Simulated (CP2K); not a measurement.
# MNDO run of C2H5ClOSSi (SMILES CSC1O[SiH]1Cl)

Aim: the vertical singlet–triplet gap of C2H5ClOSSi at MNDO, from 2 runs. 

The results are computed with CP2K 2026.2.

3 further runs of the same task are left out: 3 set aside as unsound or not needed.

**1. The system as given**

C2H5ClOSSi has 11 atoms, charge 0, and is taken as a singlet. SMILES: `CSC1O[SiH]1Cl`. The shape comes from a force field and isn't a relaxed structure. This is one conformer, not always the lowest.

Bond lengths: C1–S2 1.872 Å, S2–C3 1.724 Å, C3–O4 1.480 Å, C3–Si5 1.821 Å, O4–Si5 1.725 Å, Si5–Cl6 2.062 Å, C1–H7 1.055 Å, C1–H8 1.064 Å, C1–H9 1.103 Å, C3–H10 1.117 Å, Si5–H11 1.452 Å. Some angles: C1–S2–C3 102.5°, S2–C3–O4 115.1°, S2–C3–Si5 119.5°, O4–C3–Si5 62.0°, C3–O4–Si5 68.7°, C3–Si5–O4 49.3°, C3–Si5–Cl6 115.7°, O4–Si5–Cl6 103.7°, S2–C1–H7 108.7°, S2–C1–H8 109.4°.

**2. A single-point energy at MNDO**

mol.inp reads:

```
&global
  project mol
  run_type ENERGY
  print_level MEDIUM
&end global

&force_eval
  method QS
  &dft
    charge 0
    multiplicity 1
    &qs
      method MNDO
      eps_default 1.0E-10
      &se
        &coulomb
          cutoff [angstrom] 50
          rc_range [angstrom] 0
        &end coulomb
        &exchange
          cutoff [angstrom] 50
          rc_range [angstrom] 0
        &end exchange
      &end se
    &end qs
    &poisson
      periodic NONE
      poisson_solver ANALYTIC
    &end poisson
    &scf
      scf_guess ATOMIC
      eps_scf 1.0E-07
      max_scf 100
      &diagonalization
        algorithm STANDARD
      &end diagonalization
      &mixing
        method DIRECT_P_MIXING
        alpha 0.4
      &end mixing
    &end scf
    &print
      &moments
        periodic F
        reference COM
        max_moment 1
      &end moments
      &mo ON
        energies T
        occupation_numbers T
        ndigits 6
        &each
          qs_scf 0
        &end each
        add_last NUMERIC
      &end mo
      &hirshfeld OFF
      &end hirshfeld
    &end print
  &end dft
  &subsys
    &cell
      abc [angstrom] 13.7 15.8 13.1
      periodic NONE
    &end cell
    &coord
      C      1.301100    -1.772800    -0.292100
      S     -0.467400    -1.214600    -0.545100
      C     -0.563600     0.183100     0.458800
      O      0.269600     1.326500     0.023000
      Si    -1.410200     1.672500    -0.157400
      Cl    -1.756600     3.147200     1.242000
      H      1.469800    -2.634900    -0.876100
      H      1.479700    -1.918100     0.746200
      H      1.940500    -0.929400    -0.603300
      H     -0.588500     0.000400     1.560900
      H     -1.609100     2.083000    -1.536300
    &end coord
    &topology
      &center_coordinates
      &end center_coordinates
    &end topology
  &end subsys
&end force_eval
```

Command:

```console
$ OMP_NUM_THREADS=1 cp2k.psmp -i mol.inp -o mol.out
```

The program printed, cut to the lines that bear on the results:

```text
CP2K| version string:                                       CP2K version 2026.2
[...]
 GLOBAL| Method name                                                        CP2K
[...]
 GLOBAL| Run type                                                         ENERGY
[...]
                             - Atoms:                                         11
[...]
                             - Spherical basis functions:                     29
[...]
 Number of electrons:                                                         36
[...]
     1 P_Mix/Diag. 0.40E+00    0.0     0.81944386       -41.3700536634 -4.14E+01
[...]
    23 DIIS/Diag.  0.55E-07    0.0     0.00000008       -48.5332589787 -7.11E-14
  *** SCF run converged in    23 steps ***
  Core-core repulsion energy [eV]:                           2774.03023889762017
  Core Hamiltonian energy [eV]:                             -2153.94163392416340
  Two-electron integral energy [eV]:                        -3881.49148970654551
  Electronic energy [eV]:                                   -4094.68737877743615
  Total energy [eV]:                                        -1320.65713987981599
  Atomic reference energy [eV]:                              1317.90780021457522
  Heat of formation [kcal/mol]:                               -63.40128387969871
[...]
 SE_DIPOLE| Moment [Debye]          1.46637700       1.68031576       1.28039191
 SE_DIPOLE| Derivative [a.u.]       0.00000000       0.00000000       0.00000000
 ENERGY| Total FORCE_EVAL ( QS ) energy [hartree]            -48.533258978727673
[...]
```

Run time: 0.48 s. Hardware: 1 thread of Arm Neoverse N1, shared host; peak memory 0.14 GiB.

**3. The triplet, same level**

mol.inp reads:

```
&global
    project_name mol
    run_type ENERGY
    print_level MEDIUM
&end global

&force_eval
    method Quickstep
    &dft
        charge 0
        multiplicity 3
        unrestricted_kohn_sham T
        &qs
            method MNDO
            eps_default 1.0E-10
            &se
                &coulomb
                    cutoff [angstrom] 50
                    rc_range [angstrom] 0
                &end coulomb
                &exchange
                    cutoff [angstrom] 50
                    rc_range [angstrom] 0
                &end exchange
            &end se
        &end qs
        &poisson
            periodic NONE
            poisson_solver ANALYTIC
        &end poisson
        &scf
            scf_guess ATOMIC
            eps_scf 1.0E-07
            max_scf 50
            &ot ON
                minimizer DIIS
                preconditioner FULL_ALL
            &end ot
            &outer_scf
                eps_scf 1.0E-07
                max_scf 8
            &end outer_scf
        &end scf
        &print
            &moments
                periodic F
                reference COM
                max_moment 1
            &end moments
            &mo_cubes
                nlumo 5
                nhomo -1
                write_cube F
            &end mo_cubes
            &hirshfeld OFF
            &end hirshfeld
        &end print
    &end dft
    &subsys
        &cell
            abc [angstrom] 13.7 15.8 13.1
            periodic NONE
        &end cell
        &coord
            C      1.301100    -1.772800    -0.292100
            S     -0.467400    -1.214600    -0.545100
            C     -0.563600     0.183100     0.458800
            O      0.269600     1.326500     0.023000
            Si    -1.410200     1.672500    -0.157400
            Cl    -1.756600     3.147200     1.242000
            H      1.469800    -2.634900    -0.876100
            H      1.479700    -1.918100     0.746200
            H      1.940500    -0.929400    -0.603300
            H     -0.588500     0.000400     1.560900
            H     -1.609100     2.083000    -1.536300
        &end coord
        &topology
            &center_coordinates
            &end center_coordinates
        &end topology
    &end subsys
&end force_eval
```

Command:

```console
$ OMP_NUM_THREADS=1 cp2k.psmp -i mol.inp > mol.out 2>&1
```

The program printed, cut to the lines that bear on the results:

```text
CP2K| version string:                                       CP2K version 2026.2
[...]
 GLOBAL| Method name                                                        CP2K
[...]
 GLOBAL| Run type                                                         ENERGY
[...]
                             - Atoms:                                         11
[...]
                             - Spherical basis functions:                     29
[...]
 Number of electrons:                                                         19
[...]
     1 OT DIIS     0.15E+00    0.0     0.16900942       -41.6344141604 -4.16E+01
[...]
    27 OT DIIS     0.15E+00    0.0     0.00000009       -48.4193347318 -1.79E-11
  *** SCF run converged in    27 steps ***
  Core-core repulsion energy [eV]:                           2774.03023889762017
  Core Hamiltonian energy [eV]:                             -2141.26824530688054
  Two-electron integral energy [eV]:                        -3900.63819411515578
  Electronic energy [eV]:                                   -4091.58734236445844
  Total energy [eV]:                                        -1317.55710346683850
  Atomic reference energy [eV]:                              1317.90780021457522
  Heat of formation [kcal/mol]:                                 8.08725976642622
[...]
 SE_DIPOLE| Moment [Debye]          4.18013299       1.21089323       1.82434884
 SE_DIPOLE| Derivative [a.u.]       0.00000000       0.00000000       0.00000000
 *** WARNING in qs_scf_post_se.F:140 :: Printing of MO cube files not ***
 *** implemented for Semi-Empirical method.                           ***
 ENERGY| Total FORCE_EVAL ( QS ) energy [hartree]            -48.419334731827206
[...]
```

It took 2.2 s on 1 thread of Arm Neoverse N1, shared host; peak memory 0.14 GiB.

**4. What came out**

Level: MNDO.

```
                                        quantity           value
                           singlet: total energy    -48.53326 Eh
                          singlet: dipole moment          2.57 D
                            singlet: HOMO energy        -9.83 eV
                      singlet: heat of formation  -63.4 kcal/mol
                           triplet: total energy    -48.41933 Eh
                          triplet: dipole moment          4.72 D
                      triplet: heat of formation    8.1 kcal/mol
vertical energy of the triplet above the singlet        3.100 eV
```

At this shape the triplet lies 3.10 eV (71 kcal/mol) above the singlet.
